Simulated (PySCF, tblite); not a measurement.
# C3H6F3P: changes of charge, electronic excitations, EPR parameters, part 2 of 2

tblite 0.8.0 and PySCF 2.14.0. Atoms count from 0.

### 12 Single point (C3H6F3P): wB97X-D3(BJ)/ma-def2-TZVP

Geometry: PBE0-D3(BJ)/def2-SVP, that of another charge or spin state.

Job settings and geometry (Å):

```
{"job": {"kind": "sp", "xc": "wB97X", "basis": "ma-def2-TZVP", "d3": "d3bj", "grid": 2}, "charge": 0, "multiplicity": 1}
C      0.026816     1.746103    -0.241365
P      0.179837     0.139372     0.529350
C     -1.335972    -0.749773     0.861474
C      1.331559    -0.951776    -0.507313
F      1.566001    -2.070787     0.137920
F      2.447754    -0.300914    -0.741118
F      0.710710    -1.209021    -1.646985
H     -0.415887     1.613101    -1.245921
H     -0.619661     2.396759     0.366639
H      1.026538     2.196651    -0.338683
H     -1.997333    -0.145900     1.500890
H     -1.837024    -0.958100    -0.102068
H     -1.095642    -1.700158     1.362328
```

Standard output:

```text
coarse grid: 11864 points
cycle   1  E = -758.9168200304  dE =  1.204e+00  |g| = 9.574e-01  |ddm| = 2.558e+00
cycle   2  E = -758.9227742953  dE = -5.954e-03  |g| = 1.055e+00  |ddm| = 9.207e-01
cycle   3  E = -759.0818489572  dE = -1.591e-01  |g| = 5.043e-02  |ddm| = 4.347e-01
cycle   4  E = -759.0824714801  dE = -6.225e-04  |g| = 2.243e-02  |ddm| = 8.030e-02
cycle   5  E = -759.0825901875  dE = -1.187e-04  |g| = 5.552e-03  |ddm| = 2.994e-02
cycle   6  E = -759.0826002378  dE = -1.005e-05  |g| = 1.284e-03  |ddm| = 1.222e-02
cycle   7  E = -759.0826012656  dE = -1.028e-06  |g| = 4.455e-04  |ddm| = 5.454e-03
final grid: 112600 points
cycle   8  E = -759.0851009980  dE = -7.748e-05  |g| = 7.344e-03  |ddm| = 3.751e-02
cycle   9  E = -759.0851022203  dE = -1.222e-06  |g| = 6.723e-03  |ddm| = 6.152e-03
cycle  10  E = -759.0851078556  dE = -5.635e-06  |g| = 5.539e-04  |ddm| = 2.598e-03
cycle  11  E = -759.0851079038  dE = -4.823e-08  |g| = 1.901e-04  |ddm| = 4.939e-04
cycle  12  E = -759.0851079127  dE = -8.854e-09  |g| = 2.643e-05  |ddm| = 2.164e-04
converged SCF energy = -759.0851079127
```

It took 20 s on 1 thread of Arm Neoverse V1, shared host; peak memory 1.3 GiB.

### 13 Single point (C3H6F3P+ (doublet), C[P+](C)C(F)(F)F): wB97X-D3(BJ)/ma-def2-TZVP

Geometry: PBE0-D3(BJ)/def2-SVP.

The job, as its differences from that of step 12:

```diff
@@ -1,2 +1,2 @@
-{"job": {"kind": "sp", "xc": "wB97X", "basis": "ma-def2-TZVP", "d3": "d3bj", "grid": 2}, "charge": 0, "multiplicity": 1}
+{"job": {"kind": "sp", "xc": "wB97X", "basis": "ma-def2-TZVP", "d3": "d3bj", "grid": 2}, "charge": 1, "multiplicity": 2}
 C      0.026816     1.746103    -0.241365
```

Standard output:

```text
final grid: 112600 points
cycle   1  E = -758.7823287948  dE = -3.457e-02  |g| = 1.604e-01  |ddm| = 5.264e-01
cycle   2  E = -758.7892955981  dE = -6.967e-03  |g| = 1.180e-01  |ddm| = 2.490e-01
cycle   3  E = -758.7941686515  dE = -4.873e-03  |g| = 2.073e-02  |ddm| = 8.582e-02
cycle   4  E = -758.7943098963  dE = -1.412e-04  |g| = 4.903e-03  |ddm| = 1.239e-02
cycle   5  E = -758.7943367245  dE = -2.683e-05  |g| = 1.636e-03  |ddm| = 9.420e-03
cycle   6  E = -758.7943411963  dE = -4.472e-06  |g| = 5.314e-04  |ddm| = 3.622e-03
cycle   7  E = -758.7943417488  dE = -5.526e-07  |g| = 2.216e-04  |ddm| = 1.140e-03
cycle   8  E = -758.7943418489  dE = -1.001e-07  |g| = 7.288e-05  |ddm| = 6.480e-04
cycle   9  E = -758.7943418605  dE = -1.153e-08  |g| = 4.962e-05  |ddm| = 1.818e-04
cycle  10  E = -758.7943418634  dE = -2.947e-09  |g| = 2.189e-05  |ddm| = 6.876e-05
converged SCF energy = -758.7943418634
```

It took 34 s on 1 thread of Arm Neoverse V1, shared host; peak memory 1.5 GiB.

### 14 Changes of charge: wB97X-D3(BJ)/ma-def2-TZVP

This step combines the energies above: geometries from PBE0-D3(BJ)/def2-SVP, zero-point and thermal terms from PBE0-D3(BJ)/def2-SVP.

Job settings and geometry (Å):

```
{"job": {"kind": "rx", "dirs": [1], "geom": {"xc": "PBE0", "basis": "def2-SVP", "d3": "d3bj", "grid": 1}, "hess": 1, "level": {"xc": "wB97X", "basis": "ma-def2-TZVP", "d3": "d3bj"}}, "charge": 0, "multiplicity": 1}
C      0.004757     1.640868    -0.097078
P      0.376726     0.118533     0.876841
C     -1.234772    -0.774170     0.776024
C      1.251815    -0.817452    -0.506583
F      1.554814    -2.058206    -0.112777
F      2.390784    -0.197829    -0.834666
F      0.530091    -0.930036    -1.632497
H     -0.498203     1.422331    -1.050484
H     -0.633634     2.299882     0.508872
H      0.945764     2.173043    -0.296760
H     -1.954145    -0.269022     1.436921
H     -1.639072    -0.805418    -0.246221
H     -1.101439    -1.800797     1.146076
```

Output (the driver's rows laid out field by field):

```text
ionisation and electron attachment, wB97X-D3(BJ)/ma-def2-TZVP // PBE0-D3(BJ)/def2-SVP

row 1
  change                  oxidation
  charge                  1
  multiplicity            2
  vertical_ev             9.6289
  vertical_s2             0.753
  formula                 C3H6F3P
  smiles                  C[P+](C)C(F)(F)F
  kept                    yes
  pieces                  1
  point_group             C1
  adiabatic_electronic_ev 8.8715
  adiabatic_ev            8.8513
  free_energy_ev          8.8144
  s2                      0.752
  bonds_moved             1 2 1.845 1.788; 0 1 1.845 1.789; 3 5 1.337 1.313; 3 4 1.337 1.313
  spin_on                 1 P 0.847
  charge_moved            1 P 0.496
  vertical_back_ev        7.9121
  relaxation_parent_ev    0.9594
  relaxation_ion_ev       0.7574
  reorganisation_ev       1.7168
```

Wall time 20 min (1 thread of Arm Neoverse V1, shared host); peak memory 1.5 GiB.

Energy taken up on oxidation, or given off on reduction (eV; adiabatic with zero-point energy):

```csv
change,product,vertical,adiabatic,free energy,reorganisation,⟨S²⟩
oxidation (multiplicity 2),C[P+](C)C(F)(F)F,9.63,8.85,8.81,1.72,0.75
```

On oxidation to multiplicity 2 charge changes most on P1 (+0.50 e); the spin sits on P1 (0.85); the bond P1–C2 goes from 1.845 to 1.788 Å.

### 15 Electronic excitations: TDDFT B3LYP/def2-SVPD

The job, as its differences from that of step 14:

```diff
@@ -1,2 +1,2 @@
-{"job": {"kind": "rx", "dirs": [1], "geom": {"xc": "PBE0", "basis": "def2-SVP", "d3": "d3bj", "grid": 1}, "hess": 1, "level": {"xc": "wB97X", "basis": "ma-def2-TZVP", "d3": "d3bj"}}, "charge": 0, "multiplicity": 1}
+{"job": {"kind": "uv", "xc": "B3LYP", "basis": "def2-SVPD", "nstates": 6, "ntriplets": 0}, "charge": 0, "multiplicity": 1}
 C      0.004757     1.640868    -0.097078
```

Method: TDDFT B3LYP/def2-SVPD, vertical, gas phase, core orbitals frozen in the response.

Standard output:

```text
coarse grid: 11864 points
cycle   1  E = -758.2083059429  dE =  7.512e-01  |g| = 8.700e-01  |ddm| = 4.456e+00
cycle   2  E = -758.0186880433  dE =  1.896e-01  |g| = 1.376e+00  |ddm| = 1.731e+00
cycle   3  E = -758.3487369595  dE = -3.300e-01  |g| = 6.780e-02  |ddm| = 1.077e+00
cycle   4  E = -758.3496779213  dE = -9.410e-04  |g| = 3.376e-02  |ddm| = 1.322e-01
cycle   5  E = -758.3499445299  dE = -2.666e-04  |g| = 7.972e-03  |ddm| = 3.972e-02
cycle   6  E = -758.3499627517  dE = -1.822e-05  |g| = 1.513e-03  |ddm| = 1.436e-02
cycle   7  E = -758.3499633014  dE = -5.497e-07  |g| = 3.690e-04  |ddm| = 2.611e-03
final grid: 112600 points
cycle   8  E = -758.4457835562  dE = -3.789e-05  |g| = 6.773e-03  |ddm| = 7.393e-02
cycle   9  E = -758.4457749879  dE =  8.568e-06  |g| = 9.689e-03  |ddm| = 1.413e-02
cycle  10  E = -758.4457925408  dE = -1.755e-05  |g| = 4.124e-04  |ddm| = 7.641e-03
cycle  11  E = -758.4457925703  dE = -2.953e-08  |g| = 1.773e-04  |ddm| = 6.698e-04
cycle  12  E = -758.4457925771  dE = -6.838e-09  |g| = 4.964e-05  |ddm| = 2.542e-04
cycle  13  E = -758.4457925778  dE = -7.126e-10  |g| = 6.243e-06  |ddm| = 9.788e-05
converged SCF energy = -758.4457925778

Static polarisability (au): isotropic 66.594, principal 59.876 69.014 70.890

Singlet excitations
state   eV       nm        f      main configurations
  1   6.4385    192.6   0.06230   H->L 0.98
  2   6.7271    184.3   0.08202   H->L+1 0.97
  3   7.0872    174.9   0.03771   H->L+2 0.96
  4   7.6749    161.5   0.01168   H->L+3 0.95
  5   7.9372    156.2   0.15451   H->L+4 0.97
  6   8.1404    152.3   0.03040   H->L+5 0.95
```

It took 23 s on 1 thread of Arm Neoverse V1, shared host; peak memory 0.91 GiB.

The orbitals next to the gap, with their largest atomic shares:

```csv
orbital,eV,atoms
HOMO−3,-11.34,"C2 22 %, C0 21 %, H10 10 %"
HOMO−2,-9.79,"C2 26 %, C0 26 %, P1 22 %"
HOMO−1,-9.52,"P1 20 %, C3 18 %, F4 14 %"
HOMO,-7.19,"P1 60 %, C0 10 %, C2 10 %"
LUMO,0.04,"P1 28 %, C2 14 %, C0 13 %"
LUMO+1,0.35,"P1 26 %, C2 14 %, C0 14 %"
LUMO+2,0.70,"P1 24 %, C3 14 %, C0 12 %"
```

With each of the 6 states as a Gaussian band of 0.4 eV half-width at 1/e, the curve within the window shown has maxima at 186 nm (ε 5,600), 156 nm (ε 7,500) L/(mol cm). Beyond the last state computed it falls off for lack of states. The curve at chosen wavelengths:

```json
{"nm": "147", "ε (L/mol/cm)": "1999"}
{"nm": "150", "ε (L/mol/cm)": "4269"}
{"nm": "152", "ε (L/mol/cm)": "5890"}
{"nm": "155", "ε (L/mol/cm)": "7426"}
{"nm": "157", "ε (L/mol/cm)": "7440"}
{"nm": "160", "ε (L/mol/cm)": "6113"}
{"nm": "163", "ε (L/mol/cm)": "4197"}
{"nm": "165", "ε (L/mol/cm)": "3158"}
{"nm": "168", "ε (L/mol/cm)": "2353"}
{"nm": "170", "ε (L/mol/cm)": "2311"}
{"nm": "173", "ε (L/mol/cm)": "2778"}
{"nm": "176", "ε (L/mol/cm)": "3585"}
{"nm": "178", "ε (L/mol/cm)": "4172"}
{"nm": "181", "ε (L/mol/cm)": "4959"}
{"nm": "183", "ε (L/mol/cm)": "5335"}
{"nm": "186", "ε (L/mol/cm)": "5574"}
{"nm": "189", "ε (L/mol/cm)": "5373"}
{"nm": "191", "ε (L/mol/cm)": "5015"}
{"nm": "194", "ε (L/mol/cm)": "4231"}
{"nm": "196", "ε (L/mol/cm)": "3617"}
{"nm": "199", "ε (L/mol/cm)": "2682"}
{"nm": "202", "ε (L/mol/cm)": "1845"}
{"nm": "204", "ε (L/mol/cm)": "1381"}
{"nm": "207", "ε (L/mol/cm)": "843"}
{"nm": "209", "ε (L/mol/cm)": "585"}
{"nm": "212", "ε (L/mol/cm)": "320"}
```

Ground-state properties from the same run:

```csv
property,computed
dipole moment (D),2.63
polarisability (Å³),9.87
HOMO–LUMO gap (eV),7.22
−ε(HOMO) (eV),7.19
```

### 16 EPR parameters (C₃H₆F₃P+ (doublet), C[P+](C)C(F)(F)F): UKS B3LYP, pcH-1 on C F H P

Job settings and geometry (Å):

```
{"job": {"kind": "epr", "basis": "pcH-1"}, "charge": 1, "multiplicity": 2}
C      0.026816     1.746103    -0.241365
P      0.179837     0.139372     0.529350
C     -1.335972    -0.749773     0.861474
C      1.331559    -0.951776    -0.507313
F      1.566001    -2.070787     0.137920
F      2.447754    -0.300914    -0.741118
F      0.710710    -1.209021    -1.646985
H     -0.415887     1.613101    -1.245921
H     -0.619661     2.396759     0.366639
H      1.026538     2.196651    -0.338683
H     -1.997333    -0.145900     1.500890
H     -1.837024    -0.958100    -0.102068
H     -1.095642    -1.700158     1.362328
```

Level: UKS B3LYP, pcH-1 on C F H P, non-relativistic, mean-field spin-orbit, GIAO.

Standard output:

```text
UKS, coarse grid
  cycle   1  E = -758.35161800  |g| = 7.15e-01
  cycle   2  E = -758.08350981  |g| = 1.18e+00
  cycle   3  E = -758.52885675  |g| = 5.17e-02
  cycle   4  E = -758.52939877  |g| = 3.33e-02
  cycle   5  E = -758.52978537  |g| = 8.50e-03
  cycle   6  E = -758.52981179  |g| = 2.63e-03
  cycle   7  E = -758.52981310  |g| = 1.19e-03
  cycle   8  E = -758.52981484  |g| = 2.95e-04
UKS, final grid
  cycle   1  E = -758.52963785  |g| = 3.29e-04
  cycle   2  E = -758.52963783  |g| = 4.55e-04
  cycle   3  E = -758.52963790  |g| = 4.99e-05
  cycle   4  E = -758.52963790  |g| = 1.86e-05
E = -758.52963790 Eh   <S^2> = 0.7521 (exact 0.7500)
g shifts (ppm)      1          2          3
  rmc          -206       -206       -206
  gc              1         77         70
  oz_so         163       3351       7468
  total         -42       3221       7331
hyperfine (MHz)  atom isotope    a_iso     a_fc   dipolar eigenvalues
    0   13C       7.92       7.81     -6.01     -5.88     11.89
    1   31P     920.54     923.77   -296.32   -295.07    591.40
    2   13C       7.83       7.73     -5.98     -5.84     11.82
    3   13C      25.21      25.21     -4.06     -3.75      7.81
    4   19F      -7.76      -7.51     -8.58     -2.66     11.24
    5   19F      -6.73      -6.48     -9.20     -3.96     13.15
    6   19F      78.31      77.88    -74.40    -72.30    146.70
    7    1H     117.06     117.07     -5.60      0.00      5.59
    8    1H       4.27       4.25     -4.97     -2.98      7.95
    9    1H       9.00       8.98     -5.16     -3.32      8.49
   10    1H       5.09       5.07     -4.98     -3.03      8.01
   11    1H     116.34     116.34     -5.57      0.03      5.53
   12    1H       7.76       7.74     -5.12     -3.26      8.37
```

Run time: 48 s. Hardware: 1 thread of Arm Neoverse V1, shared host; peak memory 0.99 GiB.

Principal g values 2.00228, 2.00554, 2.00965; g(iso) = 2.00582, against 2.00232 for a free electron.

Mean a(iso) over the nuclei that a row names, and the largest dipolar term of the row (other rows stand at the frozen geometry):

```csv
nuclei,isotope,a(iso) (MHz),"a(iso) (G, at g = 2.0023)",largest dipolar term (MHz)
P1,31P,920.5,328.5,591.4
"H7, H8, H9, H10, H11, H12",1H,43.3,15.4,8.5
C3,13C,25.2,9.0,7.8
"F4, F5, F6",19F,21.3,7.6,146.7
"C0, C2",13C,7.9,2.8,11.9
```

Mulliken spin populations:

C0 0.00; P1 0.87; C2 0.00; C3 0.01; F4 0.00; F5 0.00; F6 0.03; H7 0.05; H8 0.00; H9 0.00; H10 0.00; H11 0.05; H12 0.00

In first order the couplings over 0.8 MHz of 31P, 1H, 19F give 56 distinct lines over 443.9 G, if the averaged nuclei exchange fast.

### 17 Spectra of the species

Job settings and geometry (Å):

```
{"job": {"kind": "rx", "dirs": [1], "geom": {"xc": "PBE0", "basis": "def2-SVP", "d3": "d3bj", "grid": 1}, "hess": 1, "level": {"xc": "wB97X", "basis": "ma-def2-TZVP", "d3": "d3bj"}, "spectra": true}, "charge": 0, "multiplicity": 1}
C      0.004757     1.640868    -0.097078
P      0.376726     0.118533     0.876841
C     -1.234772    -0.774170     0.776024
C      1.251815    -0.817452    -0.506583
F      1.554814    -2.058206    -0.112777
F      2.390784    -0.197829    -0.834666
F      0.530091    -0.930036    -1.632497
H     -0.498203     1.422331    -1.050484
H     -0.633634     2.299882     0.508872
H      0.945764     2.173043    -0.296760
H     -1.954145    -0.269022     1.436921
H     -1.639072    -0.805418    -0.246221
H     -1.101439    -1.800797     1.146076
```

Standard output:

```text
uv CP(C)C(F)(F)F +0: TDDFT B3LYP/def2-SVPD, vertical, gas phase, core orbitals frozen in the response
epr C[P+](C)C(F)(F)F +1: UKS B3LYP, pcH-1 on C F H P, non-relativistic, mean-field spin-orbit, GIAO
```

It took 71 s on 1 thread of Arm Neoverse V1, shared host; peak memory 0.99 GiB.

This step only lists the spectra that were run on the species above.

### 18 Outcome

What follows sums up all 2 parts.

```
                                     quantity                                value
    strongest single infrared mode (GFN2-xTB)                1038 cm⁻¹, 256 km/mol
                 zero-point energy (GFN2-xTB)                        54.7 kcal/mol
         rotational constants (main isotopes)                 2.90, 1.85, 1.56 GHz
ionisation energy (wB97X-D3(BJ)/ma-def2-TZVP)  vertical 9.63 eV, adiabatic 8.85 eV
             lowest singlet (B3LYP/def2-SVPD)          6.44 eV (193 nm), f = 0.062
     brightest single state of those computed          state 5, 7.94 eV, f = 0.155
```

**Reading.** All 33 modes are real, so the xTB geometry is a minimum. The strongest single mode, at 1038 cm⁻¹, moves mainly C3. GFN2-xTB is a fitted tight-binding method: band positions and strengths are rough. Its intensities can rank the bands wrongly. Relaxing lowered the energy by 0.025 eV in 4 steps; the close pair that moved most is C2–H10, from 1.088 to 1.100 Å (PBE0/def2-SVP). At wB97X-D3(BJ)/ma-def2-TZVP, relaxation with the zero-point term after oxidation moves the energy taken up from 9.63 eV (vertical) to 8.85 eV (adiabatic, with zero-point energy). The lowest singlet, at 6.44 eV, is HOMO→LUMO 0.98 and is bright; of the 6 states computed, the strongest absorption comes from state 5 at 7.94 eV. States above −ε(HOMO) lie where TDDFT describes them poorly and they hang on the basis; the brightest is among them.
